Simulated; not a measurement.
# HfCl4 on Al (111)

Aim: for Al, adsorb HfCl4 from several starts and take the binding apart.

Program: an electronic-structure code. Level of theory: DFT PBE+D3(BJ), scalar-relativistic, plane waves, PAW. These are calculated values, not measurements.

2 further runs of the same task are left out: 2 set aside as unsound or not needed.

## Step 1: The system as given

The structure is trigonal, space group P-3m1 (No. 164). The conventional cell has a = 2.816 Å, b = 2.816 Å, c = 20.599 Å, α = 90.00°, β = 90.00°, γ = 120.00°. Al (site symmetry 3m) has 9 Al at 2.82 to 2.87 Å as nearest neighbours. Al (site symmetry -3m) has 12 Al at 2.82 to 2.87 Å as nearest neighbours.

Structure file:

```cif
data_structure
_symmetry_space_group_name_H-M 'P-3m1'
_symmetry_Int_Tables_number 164
_cell_length_a 2.8162
_cell_length_b 2.8162
_cell_length_c 20.5989
_cell_angle_alpha 90.000
_cell_angle_beta 90.000
_cell_angle_gamma 120.000
_cell_volume 141.48
loop_
_atom_site_label
_atom_site_type_symbol
_atom_site_symmetry_multiplicity
_atom_site_Wyckoff_symbol
_atom_site_fract_x
_atom_site_fract_y
_atom_site_fract_z
_atom_site_occupancy
Al1 Al 2 d 0.66667 0.33333 0.88516 1
Al2 Al 1 a 0.00000 0.00000 0.00000 1
```

Miller indices refer to the conventional cell of the relaxed bulk, Fm-3m (No. 225): a = 3.983 Å, b = 3.983 Å, c = 3.983 Å, α = 90.00°, β = 90.00°, γ = 90.00°.

It is a (111) slab, 4.6 Å thick as cut, with 16 Å of vacuum, in a 3×3 surface cell; its outer planes are Al (top) and Al (bottom). An earlier relaxation, lower half held, gave -14512.1886 eV, work function 3.76 eV.

## Step 2: HfCl4, tilted, over a bridge (Al-Al) site

input.yaml

```yaml
crystal:
  lattice:
    - [8.4486369609, 0.0, 0.0]
    - [-4.2243184805, 7.3167342355, 0.0]
    - [0.0, 0.0, 25.9992554614]
  atoms:
    - { symbol: Al, position: [0.2222222222, 0.1111111111, 0.307701119] }
    - { symbol: Al, position: [0.2222222222, 0.4444444444, 0.307701119] }
    - { symbol: Al, position: [0.2222222222, 0.7777777778, 0.307701119] }
    - { symbol: Al, position: [0.5555555556, 0.1111111111, 0.307701119] }
    - { symbol: Al, position: [0.5555555556, 0.4444444444, 0.307701119] }
    - { symbol: Al, position: [0.5555555556, 0.7777777778, 0.307701119] }
    - { symbol: Al, position: [0.8888888889, 0.1111111111, 0.307701119] }
    - { symbol: Al, position: [0.8888888889, 0.4444444444, 0.307701119] }
    - { symbol: Al, position: [0.8888888889, 0.7777777778, 0.307701119] }
    - { symbol: Al, position: [0.4444444444, 0.2222222222, 0.3986325525] }
    - { symbol: Al, position: [0.4444444444, 0.5555555556, 0.3986325525] }
    - { symbol: Al, position: [0.4444444444, 0.8888888889, 0.3986325525] }
    - { symbol: Al, position: [0.7777777778, 0.2222222222, 0.3986325525] }
    - { symbol: Al, position: [0.7777777778, 0.5555555556, 0.3986325525] }
    - { symbol: Al, position: [0.7777777778, 0.8888888889, 0.3986325525] }
    - { symbol: Al, position: [0.1111111111, 0.2222222222, 0.3986325525] }
    - { symbol: Al, position: [0.1111111111, 0.5555555556, 0.3986325525] }
    - { symbol: Al, position: [0.1111111111, 0.8888888889, 0.3986325525] }
    - { symbol: Al, position: [0.6666666667, 0.3333333333, 0.4896666175] }
    - { symbol: Al, position: [0.6666666667, 0.6666666667, 0.4896666175] }
    - { symbol: Al, position: [0.6666666667, 0.0, 0.4896666175] }
    - { symbol: Al, position: [0.0, 0.3333333333, 0.4896666175] }
    - { symbol: Al, position: [0.0, 0.6666666667, 0.4896666175] }
    - { symbol: Al, position: [0.0, 0.0, 0.4896666175] }
    - { symbol: Al, position: [0.3333333333, 0.3333333333, 0.4896666175] }
    - { symbol: Al, position: [0.3333333333, 0.6666666667, 0.4896666175] }
    - { symbol: Al, position: [0.3333333333, 0.0, 0.4896666175] }
    - { symbol: Hf, position: [0.2545102118, -0.0130322636, 0.6234704491] }
    - { symbol: Cl, position: [0.2540430788, 0.2589950267, 0.6118470393] }
    - { symbol: Cl, position: [0.2799369918, -0.05742952, 0.7104575555] }
    - { symbol: Cl, position: [0.5, 0.0, 0.5796691948] }
    - { symbol: Cl, position: [-0.0159428563, -0.253684967, 0.5919080068] }
basis:
  ecutwfc: 420
kpoints:
  mp_grid: { grid: [3, 3, 1] }
hamiltonian:
  xc: pbe
  dispersion: d3bj
scf:
  occupations: { method: gaussian, width: 0.1 }
output:
  forces: true
  eigenvalues: true
  write_density: true
  write_potential: true
  elf: true
  volumetric_format: npy
relax:
  adjacent_minimum: "off"
  f_tol: 0.04
  max_steps: 100
  constraints: [{ sites: [0, 1, 2, 3, 4, 5, 6, 7, 8] }]
efield:
  axis: 3
  dipole_correction: true
  ramp_width: 0.04
```

Started as:

```bash
$ dft run input.yaml --threads 4 --pin off --max-ram 10240MiB --backend cpu --events-out ev --progress --plain --runs-dir out
```

The session goes on with these runs: HfCl4, flat, over a bridge (Al-Al) site; the lowest end once more, with its density; the slab alone, frozen as in the lowest end; the molecules alone, frozen as adsorbed.

What does the calculation give? Wanted: HfCl4: lowest end; interaction of the frozen parts; electrons moved above the midplane.

**Answer**, as computed:

| quantity | value |
| --- | --- |
| HfCl4: lowest end | E_ads -0.74 eV, tilted start over bridge Al-Al |
| interaction of the frozen parts | -1.48 eV a cell |
| cost of deforming the slab | 0.04 eV |
| cost of deforming and crowding the molecules | 0.69 eV |
| electrons moved above the midplane | -0.006 |

What this shows: HfCl4 binds with 0.74 eV a molecule at best. In all 0.87 electrons are rearranged, and 0.01 cross the midplane towards the slab. Spin-orbit coupling is left out, which matters for the bands of Hf. Spin polarisation is off in the runs that give these values; a magnetic solution could lie lower.

Wall time of the runs, where recorded: PBE+D3(BJ) single point (3 runs, 5 to 32 atoms), 7.8 to 21 s each; PBE+D3(BJ) relaxation (3 runs, 27 to 32 atoms), 14 s to 5 min each. They ran on 4 threads of Intel Xeon Platinum 8488C (Sapphire Rapids). This isn't a like-for-like benchmark. The hosts were shared, and the program was a development build.
